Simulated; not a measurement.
# TlSi3: a trial structure relaxed, part 2 of 3

Where does TlSi3 go from the start given, Li3N type (P6/mmm, No. 191)?

DFT PBE, scalar-relativistic, plane waves, PAW.

## (3) A loose first relaxation (candidate A)

File input.yaml:

```yaml
crystal:
  lattice:
    - [4.3875958268, 0.0, 0.0]
    - [-2.1937979134, 3.7997694476, 0.0]
    - [0.0, 0.0, 4.6306520897]
  atoms:
    - { symbol: Tl, position: [0.0, 0.0, 0.0] }
    - { symbol: Si, position: [0.0, 0.0, 0.5] }
    - { symbol: Si, position: [0.3333333333, 0.6666666667, 0.0] }
    - { symbol: Si, position: [0.6666666667, 0.3333333333, 0.0] }
basis:
  ecutwfc: 420
kpoints:
  mp_grid: { grid: [6, 6, 4] }
hamiltonian:
  xc: pbe
scf:
  occupations: { method: gaussian, width: 0.1 }
  lower_state_search: "off"
output:
  forces: true
  stress: true
  eigenvalues: true
relax:
  adjacent_minimum: "off"
  f_tol: 0.04
  max_steps: 70
  cell: { stress_tol: 0.4 }
```

Launch:

```bash
$ dft run input.yaml --threads 1 --pin off --max-ram 2560MiB --backend cpu --events-out ev --progress --plain --runs-dir out
```

What it wrote:

```text
Warning: RAYON_NUM_THREADS=1 ignored (pool sized by the plan → 1); use --threads N
Engine: dft, aarch64-unknown-linux-gnu
Pseudopotentials: kind: paw
Pseudopotential: Tl, paw, valence charge 13, recommended cutoff 420 eV (normal), Tl.paw
Pseudopotential: Si, paw, valence charge 4, recommended cutoff 420 eV (normal), Si.paw
Functional definition: PBE
  parameter kappa = 0.804
  parameter beta = 0.06672455060314922
  exchange = pbe_x(kappa = kappa, mu = beta*pi^2/3)
  correlation = pbe_c(beta = beta)
Crystal: 4 atoms, lattice volume = 77.202 Å³
Basis set: ecut = 420 eV, 1545 PW (Γ), exchange–correlation on 60×60×64 points (8 copies of the dense FFT grid, shifted against one another)
Bands: 17, of which v1, the nominal top of the filled ones, is band 13 counted from 1 (12 counted from 0)
Symmetry: 24 space group operations
Space group: P6/mmm (ITA 191), of the structure as read, at distance tolerance 4.3e-5 Å
k-points: 21 of 144
Non-local potential: Tl, projectors of the file, l = 0: 2, l = 1: 2, l = 2: 2, l = 3: 1
Non-local potential: Si, projectors of the file, l = 0: 2, l = 1: 2, l = 2: 2
PAW form: soft (Blöchl's): semilocal exchange-correlation on the pseudo side does not see the compensation charge
PAW one-centre angular grid: Tl, 590 points (default); XC on 64 Gauss nodes
PAW one-centre angular grid: Si, 110 points (default); XC on 64 Gauss nodes
Initial density: superposition of atomic densities (neutral atoms: chi_scale 0, normalization atom), corrected by the library's trained network
Initial wavefunctions: pseudopotential atomic-orbital guess
Functional: x = pbe(κ = 0.804, μ = 0.2195149727645171), c = pbe(β = 0.06672455060314922)
SCF iter   1: F=—  HF=-13342.756075 eV  |F-HF|=—  |Δ(HF+E_count)|=         —  Δρ=3.12e-3  dr2=9.09e-3  ethr=1.77e-3  ⟨swp⟩=6.5  Hψ=2177  notcnv=0
preconditioner: auto → Kerker (q_TF=auto, 2.261 Å⁻¹)  [metal: Δε(μ)=0.049 eV  Ē_g=10.752 eV  σ=0.100 eV  W_gap=0.27  n_scr=20 (ndim 8)  ℏωp=21.1 eV  f_vac=0.000  D(μ)=2.89/eV (n_scr^D=20)]
SCF iter   2: F=—  HF=-13342.755745 eV  |F-HF|=—  |Δ(HF+E_count)|=   3.30e-4  Δρ=1.76e-3  dr2=2.50e-3  ethr=3.63e-5  ⟨swp⟩=1.9  Hψ=656  notcnv=0
SCF iter   3: F=—  HF=-13342.755867 eV  |F-HF|=—  |Δ(HF+E_count)|=   1.21e-4  Δρ=3.49e-4  dr2=9.89e-5  ethr=9.98e-6  ⟨swp⟩=2.5  Hψ=628  notcnv=0
SCF iter   4: F=—  HF=-13342.755923 eV  |F-HF|=—  |Δ(HF+E_count)|=   5.60e-5  Δρ=1.17e-4  dr2=1.43e-5  ethr=3.96e-7  ⟨swp⟩=2.0  Hψ=420  notcnv=0
SCF iter   5: F=—  HF=-13342.755926 eV  |F-HF|=—  |Δ(HF+E_count)|=   3.86e-6  Δρ=2.84e-5  dr2=1.12e-6  ethr=5.71e-8  ⟨swp⟩=2.4  Hψ=488  notcnv=0
SCF iter   6: F=—  HF=-13342.755927 eV  |F-HF|=—  |Δ(HF+E_count)|=   3.22e-7  Δρ=9.34e-6  dr2=1.33e-7  ethr=4.47e-9  ⟨swp⟩=2.0  Hψ=476  notcnv=0
SCF iter   7: F=-13342.755927 eV  HF=-13342.755927 eV  |F-HF|=2.81e-9  |Δ(HF+E_count)|=   4.36e-9  Δρ=2.03e-6  dr2=5.57e-9  ethr=4.00e-10  ⟨swp⟩=5.0  Hψ=1393  notcnv=0
SCF 1 converged in 7 iterations: F = -13342.755927 eV  dr2 = 5.57e-9
relax step   1: F+E_penalty+E_count = -13342.75592682 eV  Δ(F+E_penalty+E_count) = +0.000e0 eV  max|allowed force component| = 9.252e-18 eV/Å  Δτ_max = 0.0000 Å  P = +35.651 GPa  Ω = 77.202 Å³  (7 SCF iters, dr2 threshold 1.00e-7 eV, accepted)
Crystal: 4 atoms, lattice volume = 88.769 Å³
Basis set: ecut = 420 eV, 1739 PW (Γ), exchange–correlation on 60×60×64 points (8 copies of the dense FFT grid, shifted against one another)
Initial density: handed on by an earlier stage of this run
Initial wavefunctions: those handed on with the density
iter 1 solved again at ethr=5.63e-4 eV; its pass at ethr=3.10e-3 eV (dr2=1.41e-1 eV) is discarded
SCF iter   1: F=—  HF=-13344.611950 eV  |F-HF|=—  |Δ(HF+E_count)|=         —  Δρ=8.28e-3  dr2=1.43e-1  ethr=5.63e-4  ⟨swp⟩=1.0  Hψ=2445  notcnv=0
preconditioner: auto → Kerker (q_TF=auto, 2.209 Å⁻¹)  [metal: Δε(μ)=0.059 eV  Ē_g=10.157 eV  σ=0.100 eV  W_gap=0.30  n_scr=20 (ndim 8)  ℏωp=19.7 eV  f_vac=0.000  D(μ)=4.34/eV (n_scr^D=28)]
SCF iter   2: F=—  HF=-13344.579367 eV  |F-HF|=—  |Δ(HF+E_count)|=   3.26e-2  Δρ=4.28e-3  dr2=2.95e-2  ethr=5.63e-4  ⟨swp⟩=1.0  Hψ=357  notcnv=0
SCF iter   3: F=—  HF=-13344.570562 eV  |F-HF|=—  |Δ(HF+E_count)|=   8.80e-3  Δρ=9.55e-4  dr2=7.56e-4  ethr=1.18e-4  ⟨swp⟩=2.7  Hψ=619  notcnv=0
SCF iter   4: F=—  HF=-13344.570376 eV  |F-HF|=—  |Δ(HF+E_count)|=   1.86e-4  Δρ=1.19e-4  dr2=1.78e-5  ethr=3.02e-6  ⟨swp⟩=2.6  Hψ=641  notcnv=0
SCF iter   5: F=—  HF=-13344.570463 eV  |F-HF|=—  |Δ(HF+E_count)|=   8.74e-5  Δρ=4.46e-5  dr2=4.27e-6  ethr=7.11e-8  ⟨swp⟩=2.1  Hψ=590  notcnv=0
SCF iter   6: F=—  HF=-13344.570464 eV  |F-HF|=—  |Δ(HF+E_count)|=   2.84e-7  Δρ=1.72e-5  dr2=7.17e-7  ethr=1.71e-8  ⟨swp⟩=2.0  Hψ=511  notcnv=0
SCF iter   7: F=-13344.570464 eV  HF=-13344.570464 eV  |F-HF|=3.17e-9  |Δ(HF+E_count)|=   1.16e-7  Δρ=4.43e-6  dr2=2.98e-8  ethr=1.60e-9  ⟨swp⟩=5.4  Hψ=1580  notcnv=0
SCF 2 converged in 7 iterations: F = -13344.570464 eV  dr2 = 2.98e-8
relax step   2: F+E_penalty+E_count = -13344.57046382 eV  Δ(F+E_penalty+E_count) = -1.815e0 eV  max|allowed force component| = 3.701e-17 eV/Å  Δτ_max = 0.0000 Å  P = +16.723 GPa  Ω = 88.769 Å³  energy of the carried Pulay correction = -4.211e-3 eV  (7 SCF iters, dr2 threshold 4.00e-7 eV, accepted)
Crystal: 4 atoms, lattice volume = 99.017 Å³
Basis set: ecut = 420 eV, 1907 PW (Γ), exchange–correlation on 60×60×64 points (8 copies of the dense FFT grid, shifted against one another)
iter 1 solved again at ethr=2.99e-4 eV; its pass at ethr=3.10e-3 eV (dr2=7.48e-2 eV) is discarded
SCF iter   1: F=—  HF=-13345.361399 eV  |F-HF|=—  |Δ(HF+E_count)|=         —  Δρ=5.46e-3  dr2=7.55e-2  ethr=2.99e-4  ⟨swp⟩=1.0  Hψ=2387  notcnv=0
preconditioner: auto → Kerker (q_TF=auto, 2.169 Å⁻¹)  [metal: Δε(μ)=0.073 eV  Ē_g=9.578 eV  σ=0.100 eV  W_gap=0.39  n_scr=20 (ndim 8)  ℏωp=18.7 eV  f_vac=0.000  D(μ)=4.30/eV (n_scr^D=28)]
SCF iter   2: F=—  HF=-13345.344472 eV  |F-HF|=—  |Δ(HF+E_count)|=   1.69e-2  Δρ=2.84e-3  dr2=1.50e-2  ethr=2.99e-4  ⟨swp⟩=1.0  Hψ=357  notcnv=0
SCF iter   3: F=—  HF=-13345.340046 eV  |F-HF|=—  |Δ(HF+E_count)|=   4.43e-3  Δρ=6.84e-4  dr2=5.08e-4  ethr=5.98e-5  ⟨swp⟩=2.7  Hψ=612  notcnv=0
SCF iter   4: F=—  HF=-13345.339909 eV  |F-HF|=—  |Δ(HF+E_count)|=   1.37e-4  Δρ=9.08e-5  dr2=1.59e-5  ethr=2.03e-6  ⟨swp⟩=2.7  Hψ=646  notcnv=0
SCF iter   5: F=—  HF=-13345.339978 eV  |F-HF|=—  |Δ(HF+E_count)|=   6.91e-5  Δρ=3.69e-5  dr2=4.58e-6  ethr=6.35e-8  ⟨swp⟩=2.2  Hψ=617  notcnv=0
SCF iter   6: F=—  HF=-13345.339978 eV  |F-HF|=—  |Δ(HF+E_count)|=   4.83e-8  Δρ=1.54e-5  dr2=5.78e-7  ethr=1.83e-8  ⟨swp⟩=2.2  Hψ=556  notcnv=0
SCF iter   7: F=-13345.339978 eV  HF=-13345.339978 eV  |F-HF|=1.46e-8  |Δ(HF+E_count)|=   1.92e-7  Δρ=3.42e-6  dr2=1.21e-8  ethr=1.60e-9  ⟨swp⟩=5.1  Hψ=1553  notcnv=0
SCF 3 converged in 7 iterations: F = -13345.339978 eV  dr2 = 1.21e-8
relax step   3: F+E_penalty+E_count = -13345.33997826 eV  Δ(F+E_penalty+E_count) = -7.695e-1 eV  max|allowed force component| = 6.939e-17 eV/Å  Δτ_max = 0.0000 Å  P = +7.558 GPa  Ω = 99.017 Å³  energy of the carried Pulay correction = -7.482e-3 eV  (7 SCF iters, dr2 threshold 4.00e-7 eV, accepted)
Crystal: 4 atoms, lattice volume = 107.943 Å³
Basis set: ecut = 420 eV, 2099 PW (Γ), exchange–correlation on 60×60×64 points (8 copies of the dense FFT grid, shifted against one another)
iter 1 solved again at ethr=1.24e-4 eV; its pass at ethr=3.10e-3 eV (dr2=3.09e-2 eV) is discarded
SCF iter   1: F=—  HF=-13345.646261 eV  |F-HF|=—  |Δ(HF+E_count)|=         —  Δρ=3.44e-3  dr2=3.10e-2  ethr=1.24e-4  ⟨swp⟩=1.0  Hψ=2373  notcnv=0
preconditioner: auto → Kerker (q_TF=auto, 2.138 Å⁻¹)  [metal: Δε(μ)=0.005 eV  Ē_g=9.164 eV  σ=0.100 eV  W_gap=0.03  n_scr=20 (ndim 8)  ℏωp=17.9 eV  f_vac=0.000  D(μ)=4.67/eV (n_scr^D=28)]
SCF iter   2: F=—  HF=-13345.639366 eV  |F-HF|=—  |Δ(HF+E_count)|=   6.90e-3  Δρ=1.84e-3  dr2=6.39e-3  ethr=1.24e-4  ⟨swp⟩=1.1  Hψ=373  notcnv=0
SCF iter   3: F=—  HF=-13345.637418 eV  |F-HF|=—  |Δ(HF+E_count)|=   1.95e-3  Δρ=4.30e-4  dr2=2.82e-4  ethr=2.55e-5  ⟨swp⟩=2.7  Hψ=596  notcnv=0
SCF iter   4: F=—  HF=-13345.637368 eV  |F-HF|=—  |Δ(HF+E_count)|=   4.96e-5  Δρ=8.28e-5  dr2=2.00e-5  ethr=1.13e-6  ⟨swp⟩=2.6  Hψ=589  notcnv=0
SCF iter   5: F=—  HF=-13345.637369 eV  |F-HF|=—  |Δ(HF+E_count)|=   8.28e-7  Δρ=3.98e-5  dr2=6.59e-6  ethr=8.00e-8  ⟨swp⟩=2.0  Hψ=622  notcnv=0
SCF iter   6: F=—  HF=-13345.637370 eV  |F-HF|=—  |Δ(HF+E_count)|=   6.93e-7  Δρ=1.42e-5  dr2=4.67e-7  ethr=2.63e-8  ⟨swp⟩=2.5  Hψ=527  notcnv=0
SCF iter   7: F=-13345.637370 eV  HF=-13345.637370 eV  |F-HF|=1.36e-8  |Δ(HF+E_count)|=   2.77e-7  Δρ=2.65e-6  dr2=7.54e-9  ethr=1.60e-9  ⟨swp⟩=5.1  Hψ=1518  notcnv=0
SCF 4 converged in 7 iterations: F = -13345.637370 eV  dr2 = 7.54e-9
relax step   4: F+E_penalty+E_count = -13345.63736988 eV  Δ(F+E_penalty+E_count) = -2.974e-1 eV  max|allowed force component| = 1.654e-16 eV/Å  Δτ_max = 0.0000 Å  P = +2.440 GPa  Ω = 107.943 Å³  energy of the carried Pulay correction = -1.004e-2 eV  (7 SCF iters, dr2 threshold 4.00e-7 eV, accepted)
Crystal: 4 atoms, lattice volume = 113.863 Å³
Basis set: ecut = 420 eV, 2245 PW (Γ), exchange–correlation on 60×60×64 points (8 copies of the dense FFT grid, shifted against one another)
iter 1 solved again at ethr=2.23e-5 eV; its pass at ethr=3.10e-3 eV (dr2=5.57e-3 eV) is discarded
SCF iter   1: F=—  HF=-13345.701298 eV  |F-HF|=—  |Δ(HF+E_count)|=         —  Δρ=1.94e-3  dr2=5.46e-3  ethr=2.23e-5  ⟨swp⟩=2.4  Hψ=2659  notcnv=0
preconditioner: auto → Kerker (q_TF=auto, 2.119 Å⁻¹)  [metal: Δε(μ)=0.078 eV  Ē_g=8.944 eV  σ=0.100 eV  W_gap=0.42  n_scr=20 (ndim 8)  ℏωp=17.4 eV  f_vac=0.000  D(μ)=4.62/eV (n_scr^D=28)]
SCF iter   2: F=—  HF=-13345.700050 eV  |F-HF|=—  |Δ(HF+E_count)|=   1.25e-3  Δρ=1.15e-3  dr2=1.77e-3  ethr=2.19e-5  ⟨swp⟩=1.1  Hψ=373  notcnv=0
SCF iter   3: F=—  HF=-13345.699522 eV  |F-HF|=—  |Δ(HF+E_count)|=   5.28e-4  Δρ=1.76e-4  dr2=8.54e-5  ethr=7.09e-6  ⟨swp⟩=2.6  Hψ=542  notcnv=0
SCF iter   4: F=—  HF=-13345.699432 eV  |F-HF|=—  |Δ(HF+E_count)|=   8.96e-5  Δρ=7.66e-5  dr2=2.47e-5  ethr=3.42e-7  ⟨swp⟩=2.4  Hψ=629  notcnv=0
SCF iter   5: F=—  HF=-13345.699437 eV  |F-HF|=—  |Δ(HF+E_count)|=   4.68e-6  Δρ=2.63e-5  dr2=1.82e-6  ethr=9.88e-8  ⟨swp⟩=2.1  Hψ=474  notcnv=0
SCF iter   6: F=-13345.699438 eV  HF=-13345.699438 eV  |F-HF|=1.39e-8  |Δ(HF+E_count)|=   9.66e-7  Δρ=6.87e-6  dr2=1.10e-7  ethr=1.60e-9  ⟨swp⟩=6.0  Hψ=1725  notcnv=0
SCF 5 converged in 6 iterations: F = -13345.699438 eV  dr2 = 1.10e-7
relax step   5: F+E_penalty+E_count = -13345.69943786 eV  Δ(F+E_penalty+E_count) = -6.207e-2 eV  max|allowed force component| = 1.272e-16 eV/Å  Δτ_max = 0.0000 Å  P = +0.022 GPa  Ω = 113.863 Å³  energy of the carried Pulay correction = -1.160e-2 eV  (6 SCF iters, dr2 threshold 4.00e-7 eV, accepted)
Basis set: ecut = 420 eV, 2245 PW (Γ), exchange–correlation on 72×72×80 points (8 copies of the dense FFT grid, shifted against one another)
Initial wavefunctions: pseudopotential atomic-orbital guess (no wavefunctions were taken with the density)
iter 1 solved again at ethr=1.38e-6 eV; its pass at ethr=3.10e-3 eV (dr2=3.44e-4 eV) is discarded
SCF iter   1: F=—  HF=-13345.743691 eV  |F-HF|=—  |Δ(HF+E_count)|=         —  Δρ=7.25e-4  dr2=2.10e-4  ethr=1.38e-6  ⟨swp⟩=3.0  Hψ=3021  notcnv=0
preconditioner: auto → Kerker (q_TF=auto, 2.119 Å⁻¹)  [metal: Δε(μ)=0.075 eV  Ē_g=8.909 eV  σ=0.100 eV  W_gap=0.40  n_scr=20 (ndim 8)  ℏωp=17.4 eV  f_vac=0.000  D(μ)=4.65/eV (n_scr^D=40)]
SCF iter   2: F=—  HF=-13345.743811 eV  |F-HF|=—  |Δ(HF+E_count)|=   1.20e-4  Δρ=3.24e-4  dr2=2.76e-5  ethr=8.42e-7  ⟨swp⟩=2.0  Hψ=477  notcnv=0
SCF iter   3: F=—  HF=-13345.743889 eV  |F-HF|=—  |Δ(HF+E_count)|=   7.82e-5  Δρ=7.82e-5  dr2=2.32e-6  ethr=1.11e-7  ⟨swp⟩=2.0  Hψ=620  notcnv=0
SCF iter   4: F=—  HF=-13345.743897 eV  |F-HF|=—  |Δ(HF+E_count)|=   7.81e-6  Δρ=5.13e-6  dr2=7.28e-8  ethr=9.29e-9  ⟨swp⟩=2.0  Hψ=519  notcnv=0
SCF iter   5: F=—  HF=-13345.743897 eV  |F-HF|=—  |Δ(HF+E_count)|=   2.85e-9  Δρ=2.00e-6  dr2=1.67e-8  ethr=2.91e-10  ⟨swp⟩=2.0  Hψ=623  notcnv=0
SCF iter   6: F=—  HF=-13345.743897 eV  |F-HF|=—  |Δ(HF+E_count)|=  3.27e-10  Δρ=7.95e-7  dr2=2.57e-9  ethr=1.02e-11  ⟨swp⟩=3.1  Hψ=1445  notcnv=0
SCF iter   7: F=-13345.743897 eV  HF=-13345.743897 eV  |F-HF|=2.55e-11  |Δ(HF+E_count)|=  6.18e-10  Δρ=3.49e-7  dr2=2.48e-10  ethr=1.02e-11  ⟨swp⟩=4.0  Hψ=1116  notcnv=0
SCF 6 converged in 7 iterations: F = -13345.743897 eV  dr2 = 2.48e-10
relax step   6: F+E_penalty+E_count = -13345.74389715 eV  Δ(F+E_penalty+E_count) = -4.446e-2 eV  max|allowed force component| = 1.480e-16 eV/Å  Δτ_max = 0.0000 Å  P = +0.499 GPa  Ω = 113.863 Å³  stress off target by 7.82e-1 GPa  SCF on the basis re-selected at this cell (its energy is not comparable with the rows above)  (7 SCF iters)
basis re-selected at this cell: Δ(F+E_penalty+E_count) = -4.446e-2 eV, ΔP = +0.477 GPa vs the last step (what re-selecting the basis moved, of the pressure what is left beyond the Pulay correction that the steps carried, after the strain that the cell walked since its last selection, with what the two solves' SCF thresholds leave and, on support functions, any second-order correction that the steps lacked; it is no measure of the basis error at this ecutwfc). The dense FFT grid was sized anew with the basis: this SCF ran on 36×36×40 points, the steps before it on 30×30×32, so part of this shift can come from that change (see relax.cell in the input reference). This SCF's stress stands 7.82e-1 GPa from its target on what of the cell is left free (relax.cell.stress_tol is 4.00e-1 GPa) and its largest allowed force component is 1.48e-16 eV/Å (relax.f_tol is 4.00e-2 eV/Å): not within both, so this SCF does not close the relaxation
Crystal: 4 atoms, lattice volume = 115.311 Å³
Basis set: ecut = 420 eV, 2281 PW (Γ), exchange–correlation on 72×72×80 points (8 copies of the dense FFT grid, shifted against one another)
iter 1 solved again at ethr=1.09e-6 eV; its pass at ethr=3.10e-3 eV (dr2=2.73e-4 eV) is discarded
SCF iter   1: F=—  HF=-13345.746947 eV  |F-HF|=—  |Δ(HF+E_count)|=         —  Δρ=3.63e-4  dr2=2.57e-4  ethr=1.09e-6  ⟨swp⟩=3.0  Hψ=2601  notcnv=0
preconditioner: auto → Kerker (q_TF=auto, 2.115 Å⁻¹)  [metal: Δε(μ)=0.065 eV  Ē_g=8.867 eV  σ=0.100 eV  W_gap=0.35  n_scr=20 (ndim 8)  ℏωp=17.3 eV  f_vac=0.000  D(μ)=4.57/eV (n_scr^D=28)]
SCF iter   2: F=—  HF=-13345.746896 eV  |F-HF|=—  |Δ(HF+E_count)|=   5.09e-5  Δρ=2.15e-4  dr2=8.24e-5  ethr=1.03e-6  ⟨swp⟩=1.3  Hψ=414  notcnv=0
SCF iter   3: F=—  HF=-13345.746874 eV  |F-HF|=—  |Δ(HF+E_count)|=   2.29e-5  Δρ=3.92e-5  dr2=6.08e-6  ethr=3.30e-7  ⟨swp⟩=2.6  Hψ=574  notcnv=0
SCF iter   4: F=—  HF=-13345.746873 eV  |F-HF|=—  |Δ(HF+E_count)|=   6.67e-7  Δρ=1.81e-5  dr2=1.25e-6  ethr=2.43e-8  ⟨swp⟩=2.0  Hψ=507  notcnv=0
SCF iter   5: F=-13345.746873 eV  HF=-13345.746873 eV  |F-HF|=1.02e-8  |Δ(HF+E_count)|=   2.13e-7  Δρ=5.47e-6  dr2=1.04e-7  ethr=1.60e-9  ⟨swp⟩=5.3  Hψ=1576  notcnv=0
SCF 7 converged in 5 iterations: F = -13345.746873 eV  dr2 = 1.04e-7
relax step   7: F+E_penalty+E_count = -13345.74687307 eV  Δ(F+E_penalty+E_count) = -2.976e-3 eV  max|allowed force component| = 3.678e-16 eV/Å  Δτ_max = 0.0000 Å  P = +0.040 GPa  Ω = 115.311 Å³  energy of the carried Pulay correction = -2.319e-4 eV  (5 SCF iters, dr2 threshold 4.00e-7 eV, accepted)
iter 1 solved again at ethr=3.19e-7 eV; its pass at ethr=3.10e-3 eV (dr2=7.98e-5 eV) is discarded
SCF iter   1: F=—  HF=-13345.747101 eV  |F-HF|=—  |Δ(HF+E_count)|=         —  Δρ=1.51e-5  dr2=1.46e-7  ethr=3.19e-7  ⟨swp⟩=3.0  Hψ=3047  notcnv=0
preconditioner: auto → Kerker (q_TF=auto, 2.115 Å⁻¹)  [metal: Δε(μ)=0.063 eV  Ē_g=8.861 eV  σ=0.100 eV  W_gap=0.34  n_scr=20 (ndim 8)  ℏωp=17.3 eV  f_vac=0.000  D(μ)=4.57/eV (n_scr^D=28)]
SCF iter   2: F=—  HF=-13345.747106 eV  |F-HF|=—  |Δ(HF+E_count)|=   4.66e-6  Δρ=7.96e-6  dr2=4.87e-8  ethr=5.84e-10  ⟨swp⟩=2.0  Hψ=625  notcnv=0
SCF iter   3: F=—  HF=-13345.747106 eV  |F-HF|=—  |Δ(HF+E_count)|=   1.48e-7  Δρ=2.13e-6  dr2=1.36e-8  ethr=1.95e-10  ⟨swp⟩=2.9  Hψ=605  notcnv=0
SCF iter   4: F=-13345.747106 eV  HF=-13345.747106 eV  |F-HF|=9.80e-10  |Δ(HF+E_count)|=   1.12e-8  Δρ=9.02e-7  dr2=1.96e-9  ethr=1.02e-11  ⟨swp⟩=3.4  Hψ=1504  notcnv=0
SCF 8 converged in 4 iterations: F = -13345.747106 eV  dr2 = 1.96e-9
relax step   8: F+E_penalty+E_count = -13345.74710580 eV  Δ(F+E_penalty+E_count) = -2.327e-4 eV  max|allowed force component| = 3.678e-16 eV/Å  Δτ_max = 0.0000 Å  P = +0.039 GPa  Ω = 115.311 Å³  stress off target by 1.22e-1 GPa  SCF on the basis re-selected at this cell (its energy is not comparable with the rows above)  (4 SCF iters)
basis re-selected at this cell: Δ(F+E_penalty+E_count) = -2.327e-4 eV, ΔP = -0.001 GPa vs the last step (what re-selecting the basis moved, of the pressure what is left beyond the Pulay correction that the steps carried, after the strain that the cell walked since its last selection, with what the two solves' SCF thresholds leave and, on support functions, any second-order correction that the steps lacked; it is no measure of the basis error at this ecutwfc). This SCF's stress stands 1.22e-1 GPa from its target on what of the cell is left free (relax.cell.stress_tol is 4.00e-1 GPa) and its largest allowed force component is 3.68e-16 eV/Å (relax.f_tol is 4.00e-2 eV/Å): within both
SCF converged after 4 iterations
Free energy (F): -13345.747106 eV
Harris-Foulkes:  -13345.747106 eV  (|F-HF|=9.80e-10)
Internal energy: -13345.724231 eV  (E = F + TS)
E sigma→0 (E₀):  -13345.735668 eV
Entropy (-TS):   -0.022875 eV (-5.719 meV/atom)
Fermi energy:    5.025964 eV
--- Per-component energies (eV) ---
  E_band       = -59.738808
  E_kinetic    = 444.228801
  E_local      = -1619.645635  (includes V_loc(G=0)·N_el)
  E_nonlocal   = 395.229473
  E_hartree    = 637.947664
  E_xc         = -390.381503
  E_vxc        = -274.397111  (∫ρ·V_xc dr)
  E_paw        = -11701.886379  (= ΣΔE_a)
  E_vpaw       = -281.051027  (= ΣTr[D̂ρ^β])
  E_aug_tail   = 0.000057  (compensation charges beyond the density's cutoff)
  E_ewald      = -1111.216710
  E_smearing   = -0.022875  (= −TS)
  E_closure    = 0.000000  (closes the sum)
  Σ components = -13345.747106   (vs F -13345.747106, Δ=0.00e0)
--- Forces (eV/Å), atoms counted from 1 ---
  atom   1  Tl     0.00000000     0.00000000     0.00000000
  atom   2  Si     0.00000000     0.00000000     0.00000000
  atom   3  Si     0.00000000    -0.00000000    -0.00000000
  atom   4  Si    -0.00000000     0.00000000     0.00000000
  max |Σ_I F_I| component: 1.85e-17 eV/Å
--- Stress (GPa, compression-positive) ---
       -0.001767       0.000000      -0.000000
        0.000000      -0.001767       0.000000
       -0.000000       0.000000       0.121591
  P = ⅓ Tr σ = 0.0394 GPa (0.394 kbar)
--- Band table (eV; the first three rows and the last of 21) ---
  k-point 0: bands = ["-7.1734", "-6.8945", "-6.8945", "-6.5936", "-6.5936", "-5.9077", "-0.9666", "1.2227", "1.3823", "3.0923", "3.2907", "3.2907", "3.3812", "3.3812", "6.0005", "6.6805", "6.6805"]
  k-point 1: bands = ["-7.1656", "-6.8943", "-6.8943", "-6.5960", "-6.5960", "-5.7550", "-1.7979", "1.2382", "1.8322", "3.4020", "3.4020", "3.4451", "3.4451", "3.6330", "6.1026", "6.2779", "6.2779"]
  k-point 2: bands = ["-7.1584", "-6.8941", "-6.8941", "-6.5984", "-6.5984", "-5.5681", "-2.4375", "1.2540", "2.0908", "3.4232", "3.4232", "3.6354", "3.6354", "3.7703", "5.8762", "5.8762", "7.4695"]
  k-point 20: bands = ["-6.8938", "-6.8938", "-6.8503", "-6.6188", "-6.6188", "-3.0745", "-2.8454", "-2.8454", "-1.9930", "3.4626", "3.4626", "4.9017", "5.8415", "5.8415", "7.0492", "7.0492", "8.2842"]
--- Relaxed structure (6 steps of the walk, 6 accepted, 2 SCFs on fresh bases) ---
  F+E_penalty+E_count = -13345.74710580 eV   max|allowed force component| = 3.678e-16 eV/Å   (the final SCF, on the basis selected at the relaxed cell)
  cell:  # Å, volume = 115.3107 Å³
    - [4.882492276630434, -4.1071592600620365e-33, 0.0]
    - [-2.441246138315217, 4.228362345343275, 2.242733338769774e-17]
    - [0.0, 2.7331441986422505e-17, 5.5854187062174345]
  atoms:
    - { symbol: Tl, position: [1.6900842116461456e-33, -2.5342721064524304e-35, 3.465908449249691e-36] }
    - { symbol: Si, position: [-1.3481509610710651e-33, 3.851859888774472e-34, 0.49999999999999994] }
    - { symbol: Si, position: [0.3333333333333333, 0.6666666666666667, 0.0] }
    - { symbol: Si, position: [0.6666666666666666, 0.3333333333333333, -3.851859888774472e-34] }
```

It took 19 s on 1 thread of Arm Neoverse V2, shared host; peak memory 0.37 GiB.

The steps of the relaxation:

```
step  E - E(step 1) (eV/cell)  largest force component (eV/Å)  pressure (GPa)  volume (Å³)
   1                   0.0000                          0.0000           35.65        77.20
   2                  -1.8145                          0.0000           16.72        88.77
   3                  -2.5841                          0.0000            7.56        99.02
   4                  -2.8814                          0.0000            2.44       107.94
   5                  -2.9435                          0.0000            0.02       113.86
   6                  -2.9880                          0.0000            0.50       113.86
   7                  -2.9909                          0.0000            0.04       115.31
   8                  -2.9912                          0.0000            0.04       115.31
```

Step 1 is the start. Steps 6, 8 each repeat the geometry before them on a plane-wave basis chosen anew, so the energy can jump there without any move.

|  | before | after | change |
| --- | --- | --- | --- |
| a (Å) | 4.388 | 4.882 | +11.3 % |
| b (Å) | 4.388 | 4.882 | +11.3 % |
| c (Å) | 4.631 | 5.585 | +20.6 % |
| volume (Å³/atom) | 19.30 | 28.83 | +49.4 % |
| shortest distance (Å) | 2.315 | 2.793 | +20.6 % |
| space group (0.01 Å) | P6/mmm | P6/mmm | same |

The run keeps the 24 symmetry operations of the start, so it could not have lowered the symmetry.

[end of part 2 of 3]
